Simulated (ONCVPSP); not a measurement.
# An ONCV potential for gallium, from input to tests

Do these settings give a usable potential? It is generated, then checked for transferability, scattering, ghosts and hardness.

The numbers are computed with ONCVPSP 4.0.1 (LDA (Perdew-Zunger), scalar-relativistic, spin-unpolarised reference atom).

### Step 1. The atom and the settings

The settings as typed:

```
element                 : gallium (Ga, Z = 31)
type                    : optimised norm-conserving Vanderbilt (ONCV)
frozen core             : [Ar] 3d10
valence charge          : 3
reference configuration : 4s1.5 4p1.5
partial waves           : 4s: rc 1.65 bohr, ncon 5, nbas 9, qcut 4 1/bohr, 2 projectors, debl 2.4 Ha; 4p: rc 1.90 bohr, ncon 3, nbas 7, qcut 3.7 1/bohr, 2 projectors, debl 2.1 Ha
local potential         : polynomial inside 1.50 bohr (lpopt 5, dvloc0 1 Ha)
core correction         : Teter function, fcfact 5, rcfact 1.45
```

The nodes and maxima of the atom's own shells, from an earlier all-electron run, set the scale for the radii.

All-electron outer shells of the reference configuration (LDA (Perdew-Zunger), scalar-relativistic, ld1.x):

```tsv
shell	level (eV)	outermost node (bohr)	outermost maximum (bohr)
3p	-99.64	0.24	0.56
3d	-20.36	–	0.53
4s	-9.75	0.81	1.87
4p	-3.14	0.87	2.47
```

### Step 2. The generation run

Ga.dat reads:

```
# ATOM AND REFERENCE CONFIGURATION
# atsym  z   nc   nv     iexc    psfile
  Ga 31.00    6    2        3      upf
#
#   n    l    f
    1    0    2.00
    2    0    2.00
    2    1    6.00
    3    0    2.00
    3    1    6.00
    3    2   10.00
    4    0    1.50
    4    1    1.50
#
# PSEUDOPOTENTIAL AND OPTIMIZATION
# lmax
    1
#
#   l,   rc,      ep,       ncon, nbas, qcut
    0    1.65    0.00    5    9    4.00
    1    1.90    0.00    3    7    3.70
#
# LOCAL POTENTIAL
# lloc, lpopt,  rc(5),   dvloc0
    4    5    1.50    1.00
#
# VANDERBILT-KLEINMAN-BYLANDER PROJECTORs
# l, nproj, debl
    0    2    2.40
    1    2    2.10
#
# MODEL CORE CHARGE
# icmod, fcfact, rcfact
    3    5.00    1.45
#
# LOG DERIVATIVE ANALYSIS
# epsh1, epsh2, depsh
   -2.00    5.00    0.02
#
# OUTPUT GRID
# rlmax, drl
    6.00    0.01
#
# TEST CONFIGURATIONS
# ncnf
    4
# nvcnf
#   n    l    f
    2
    4    0    2.00
    4    1    1.00
#
    2
    4    0    2.00
    4    1    0.00
#
    2
    4    0    1.00
    4    1    0.00
#
    2
    4    0    1.00
    4    1    1.00
#
```

Command:

```bash
oncvpsp.x < Ga.dat > Ga.out
```

Output in Ga.out (without the consistency checks and plot data):

```text
ONCVPSP  (Optimized Norm-Conservinng Vanderbilt PSeudopotential)
scalar-relativistic version 4.0.1

#   n    l    f        energy (Ha)
    1    0    2.00    -3.7527268E+02
    2    0    2.00    -4.6341552E+01
    2    1    6.00    -4.0393704E+01
    3    0    2.00    -5.4542673E+00
    3    1    6.00    -3.6617330E+00
    3    2   10.00    -7.4833970E-01
    4    0    1.50    -3.5838269E-01
    4    1    1.50    -1.1527355E-01

Reference configufation results
  iterations    28
  all-electron total energy (Ha)   -1.94099845D+03

Begin loop to  construct optimized pseudo wave functions
and semi-local pseudopoentials for all angular momenta

   Wellstate for l =  0  n =  6
     eigenvalue =   2.0416
     asymptotic potential =   2.5416
     half-point radius =  3.8717

Calculating optimized projector #   1

 for l=   0

    Fraction of norm inside rc  0.240421
    Optimizing pswf for qcut=   4.00 a_B^-1,  ecut=   7.98 Ha
    Residual kinetic energy error=  6.35D-04 Ha

    Energy error per electron        Cutoff
         Ha          eV             Ha
         0.01000     0.27211        4.83
         0.00100     0.02721        7.46
         0.00010     0.00272       46.78
         0.00001     0.00027       81.53

Calculating optimized projector #   2

 for l=   0

    Fraction of norm inside rc  0.103342
    Optimizing pswf for qcut=   4.00 a_B^-1,  ecut=   7.98 Ha
    Residual kinetic energy error=  1.07D-02 Ha

    Energy error per electron        Cutoff
         Ha          eV             Ha
         0.01000     0.27211       10.53
         0.00100     0.02721       86.90
         0.00010     0.00272      106.90
         0.00001     0.00027      117.52

   Wellstate for l =  1  n =  6
     eigenvalue =   1.9847
     asymptotic potential =   2.4847
     half-point radius =  4.2480

Calculating optimized projector #   1

 for l=   1

    Fraction of norm inside rc  0.148683
    Optimizing pswf for qcut=   3.70 a_B^-1,  ecut=   6.86 Ha
    Residual kinetic energy error=  2.47D-04 Ha

    Energy error per electron        Cutoff
         Ha          eV             Ha
         0.01000     0.27211        1.46
         0.00100     0.02721        4.61
         0.00010     0.00272       11.33
         0.00001     0.00027       41.56

Calculating optimized projector #   2

 for l=   1

    Fraction of norm inside rc  0.128466
    Optimizing pswf for qcut=   3.70 a_B^-1,  ecut=   6.86 Ha
    Residual kinetic energy error=  3.84D-03 Ha

    Energy error per electron        Cutoff
         Ha          eV             Ha
         0.01000     0.27211        5.45
         0.00100     0.02721        8.95
         0.00010     0.00272       38.64
         0.00001     0.00027       82.61

Construct Vanderbilt / Kleinmman-Bylander projectors

B matrix Hermiticity error, ll=   0
   1   2   -1.2528E-04

  Orthonormal projector coefficients  1.3404E+01  2.2846E+00

B matrix Hermiticity error, ll=   1
   1   2   -7.3939E-05

  Orthonormal projector coefficients  3.0493E+00  4.6140E-01

Model core correction analysis
  based on d2Exc/dn_idn_j

d2excae - all-electron derivatives

   -3.025339D-02   -2.336087D-02
   -2.335936D-02   -2.629805D-02

d2excps - pseudofunction derivatives with no core correction

   -4.794170D-02   -3.114208D-02
   -3.114998D-02   -3.012478D-02

rms 2nd derivative error    1.059199E-02

rmatch, rhocmatch    1.7478    0.3791

Teter function model core charge with specified parameters

d2excps - pseudofunction derivatives with core correction

   -3.123609D-02   -2.311472D-02
   -2.311266D-02   -2.575615D-02

rms 2nd derivative error    5.875404E-04

Pseudoatom total energy   -2.074880

Diagnostic tests using Vanderbilt-Kleinman-Bylander pseudopotentials
  1 or more projectors used as specified by nproj input data

   l    rcore       rmatch      e in        delta e   norm test  slope test

   0   1.6562013   1.7064872  -0.3583827  -0.0000010   1.0000259   1.0000111
   0   1.6562013   1.7064872   2.0416173   0.0000043   1.0002839   1.0002839

   1   1.9004948   1.9581979  -0.1152736   0.0000115   1.0000609   0.9998583
   1   1.9004948   1.9581979   1.9847264   0.0000821   1.0002669   1.0002669

 Testing for bound ghosts
   n   l    E NL Schr. Eq   E Basis Diag.   E Cutoff

   1   0       -0.358384       -0.343917    126.29

   2   1       -0.115262       -0.085607     60.89

 Testing for highly-localized positive-energy ghosts
       l    <radius>/rc     E Basis Diag.   E Cutoff

       0        0.669557        4.119039    126.29  WARNING - GHOST(+)

Test configuration 0

   n   l     f        eae           eps        diff
   1   0  2.0000 -375.27268267
   2   0  2.0000  -46.34155188
   2   1  6.0000  -40.39370428
   3   0  2.0000   -5.45426733
   3   1  6.0000   -3.66173295
   3   2 10.0000   -0.74833970
   4   0  1.5000   -0.35838269   -0.35838365   -9.54D-07
   4   1  1.5000   -0.11527355   -0.11526202    1.15D-05

    Total energies and differences
      AE_ref= -1.94099845D+03  AE_tst= -1.94099845D+03  dif=  0.00D+00
      PS_ref= -2.07487992D+00  PS_tst= -2.07487992D+00  dif= -4.44D-16
      PSP excitation error=  4.44D-16

Test configuration 1

   n   l     f        eae           eps        diff
   1   0  2.0000 -375.23610779
   2   0  2.0000  -46.30652812
   2   1  6.0000  -40.35863702
   3   0  2.0000   -5.41792660
   3   1  6.0000   -3.62543321
   3   2 10.0000   -0.71296863
   4   0  2.0000   -0.33715579   -0.33650717    6.49D-04
   4   1  1.0000   -0.10062281   -0.10037215    2.51D-04

    Total energies and differences
      AE_ref= -1.94099845D+03  AE_tst= -1.94111837D+03  dif= -1.20D-01
      PS_ref= -2.07487992D+00  PS_tst= -2.19471891D+00  dif= -1.20D-01
      PSP excitation error= -8.33D-05

Test configuration 2

   n   l     f        eae           eps        diff
   1   0  2.0000 -375.54603291
   2   0  2.0000  -46.61347225
   2   1  6.0000  -40.66598189
   3   0  2.0000   -5.72554829
   3   1  6.0000   -3.93315536
   3   2 10.0000   -1.01987552
   4   0  2.0000   -0.61220096   -0.61391214   -1.71D-03

    Total energies and differences
      AE_ref= -1.94099845D+03  AE_tst= -1.94090198D+03  dif=  9.65D-02
      PS_ref= -2.07487992D+00  PS_tst= -1.97811396D+00  dif=  9.68D-02
      PSP excitation error= -2.95D-04

Test configuration 3

   n   l     f        eae           eps        diff
   1   0  2.0000 -375.99705519
   2   0  2.0000  -47.05460604
   2   1  6.0000  -41.10797129
   3   0  2.0000   -6.17040259
   3   1  6.0000   -4.37790881
   3   2 10.0000   -1.46027975
   4   0  1.0000   -0.97301767   -0.98448431   -1.15D-02

    Total energies and differences
      AE_ref= -1.94099845D+03  AE_tst= -1.94011176D+03  dif=  8.87D-01
      PS_ref= -2.07487992D+00  PS_tst= -1.18177999D+00  dif=  8.93D-01
      PSP excitation error= -6.41D-03

Test configuration 4

   n   l     f        eae           eps        diff
   1   0  2.0000 -375.61480540
   2   0  2.0000  -46.67920155
   2   1  6.0000  -40.73174568
   3   0  2.0000   -5.79398995
   3   1  6.0000   -4.00146495
   3   2 10.0000   -1.08617501
   4   0  1.0000   -0.65241741   -0.65573046   -3.31D-03
   4   1  1.0000   -0.37485263   -0.37709947   -2.25D-03

    Total energies and differences
      AE_ref= -1.94099845D+03  AE_tst= -1.94062821D+03  dif=  3.70D-01
      PS_ref= -2.07487992D+00  PS_tst= -1.70353654D+00  dif=  3.71D-01
      PSP excitation error= -1.10D-03
```

Run time: 2.7 s. Hardware: 1 thread, shared host.

All-electron and pseudo partial waves u(r) = r·R(r), from the program's wave files:

```csv
r (bohr),4p AE,4p PS
0.095,0.1264,0.0021
0.190,0.0662,0.0083
0.285,-0.0767,0.0183
0.380,-0.1806,0.0322
0.475,-0.2189,0.0497
0.570,-0.2038,0.0710
0.665,-0.1543,0.0960
0.760,-0.0863,0.1247
0.855,-0.0107,0.1566
0.950,0.0658,0.1910
1.045,0.1393,0.2271
1.140,0.2075,0.2643
1.235,0.2694,0.3020
1.330,0.3245,0.3400
1.425,0.3730,0.3778
1.520,0.4149,0.4146
1.615,0.4509,0.4493
1.710,0.4812,0.4802
1.805,0.5064,0.5062
1.900,0.5270,0.5270
1.995,0.5433,0.5433
2.090,0.5558,0.5558
2.185,0.5650,0.5649
2.280,0.5711,0.5711
2.375,0.5745,0.5745
2.470,0.5756,0.5756
```

Densities times 4π (e/bohr³); a dash where the program caps the true core:

```csv
r (bohr),pseudo valence,true core,model core
0.095,0.008112,–,1.887
0.285,0.02533,–,1.821
0.475,0.05986,–,1.696
0.665,0.1189,–,1.523
0.855,0.2023,–,1.317
1.045,0.2847,–,1.097
1.235,0.3538,–,0.8783
1.425,0.3954,1.416,0.6746
1.615,0.3929,0.6407,0.4959
1.805,0.3567,0.3046,0.3478
1.995,0.3046,0.1508,0.2319
2.185,0.2507,0.07703,0.1461
2.375,0.2016,0.04027,0.08646
```

### Step 3. Transferability, from the output's test configurations

The tests as a table, with energies relative to 4s1.5 4p1.5.

```tsv
valence configuration	charge	ΔE all-electron (eV)	error AE − PS (meV)
4s2 4p1	0	-3.263	-2.3
4s2 4p0	+1	2.625	-8.0
4s1 4p0	+2	24.128	-174
4s1 4p1	+1	10.075	-30
```

### Step 4. Logarithmic derivatives

Taken from the files of the generation run. The phase is arctan(r·R′/R) of the radial function R, unwrapped, with energies in Ha. A pole is an energy at which the radial function vanishes at the test radius. The pseudo phase is shifted by a multiple of π to meet the all-electron one at the reference energy. Levels narrower than the energy grid can be missing from the poles. The last column is the largest difference on the grid between −0.5 and +0.5 Ha.

```tsv
channel	radius (bohr)	reference (Ha)	poles AE	poles PS	window around the reference with phases within 0.05 rad (Ha)	largest difference near zero (rad)
s	1.68	-0.36	2.93	2.90, 4.26	below 3.7	0.001
p	1.92	-0.12	2.35	2.35	below 4.0	0.000
```

Phases (rad) along the scan:

```csv
E (Ha),s AE,s PS,p AE,p PS
-1.98,0.977,0.971,1.176,1.170
-1.62,0.833,0.828,1.104,1.100
-1.26,0.601,0.597,0.994,0.990
-0.90,0.218,0.216,0.803,0.800
-0.54,-0.294,-0.294,0.435,0.434
-0.18,-0.738,-0.738,-0.203,-0.202
0.18,-1.020,-1.021,-0.797,-0.797
0.54,-1.192,-1.192,-1.121,-1.122
0.90,-1.303,-1.303,-1.294,-1.294
1.26,-1.380,-1.380,-1.399,-1.399
1.62,-1.437,-1.437,-1.470,-1.470
1.98,-1.482,-1.482,-1.525,-1.525
2.34,-1.519,-1.520,-1.570,-1.570
2.70,-1.552,-1.553,-1.611,-1.612
3.06,-1.581,-1.585,-1.652,-1.655
3.42,-1.608,-1.624,-1.696,-1.706
3.78,-1.636,-1.726,-1.750,-1.776
4.14,-1.664,-4.663,-1.824,-1.899
4.50,-1.695,-4.754,-1.941,-2.235
4.86,-1.731,-4.790,-2.168,-3.554
```

### Step 5. Convergence and ghost test

Read off the output, the cutoffs (Ha) at which the residual kinetic energy of the hardest occupied pseudo-wave falls to 1 and 0.1 mHa per electron: 7.5 Ha and 47 Ha.

The program's own ghost test: no bound ghost flagged; GHOST(+) flagged for s at 112.1 eV.

Cutoff (Ha) at which the first wave of each channel reaches a given error (Ha per electron):

```csv
error,s,p
1.0e-02,4.8,1.5
3.2e-03,6.2,2.0
1.0e-03,7.5,4.6
3.2e-04,13.7,6.5
1.0e-04,46.8,11.3
3.2e-05,74.2,26.3
1.0e-05,81.5,41.6
```

### Step 6. Summary of results

```
                                                quantity                  value
  cutoffs for 1 and 0.1 mHa per electron, occupied waves       7.5 Ha and 47 Ha
                                            bound ghosts             none found
                                          GHOST(+) flags            s at 112 eV
                            largest test error (AE − PS)  -174 meV, for 4s1 4p0
largest phase difference near zero energy, channels read              0.001 rad
 rms error of d²Exc/dn², without and with the model core     10.59 and 0.59 mHa
```

What this shows: The worst unpolarised test, 4s1 4p0, is off by 174 meV on 24.1 eV; by total energies transferability rates as poor. The potential is soft on the atom at that tolerance: the looser tolerance needs 7.5 Ha. The tighter tolerance needs 47 Ha, and converged work needs a cutoff nearer that. At the looser tolerance the 4s wave is the slowest; 4p needs 5 Ha. It is free of bound ghosts as far as tested. Near zero energy the phases of the channels with partial waves agree within 0.001 rad. The program also flags highly localised states, GHOST(+) (s). These are tests on the free atom; a crystal test is still owed.
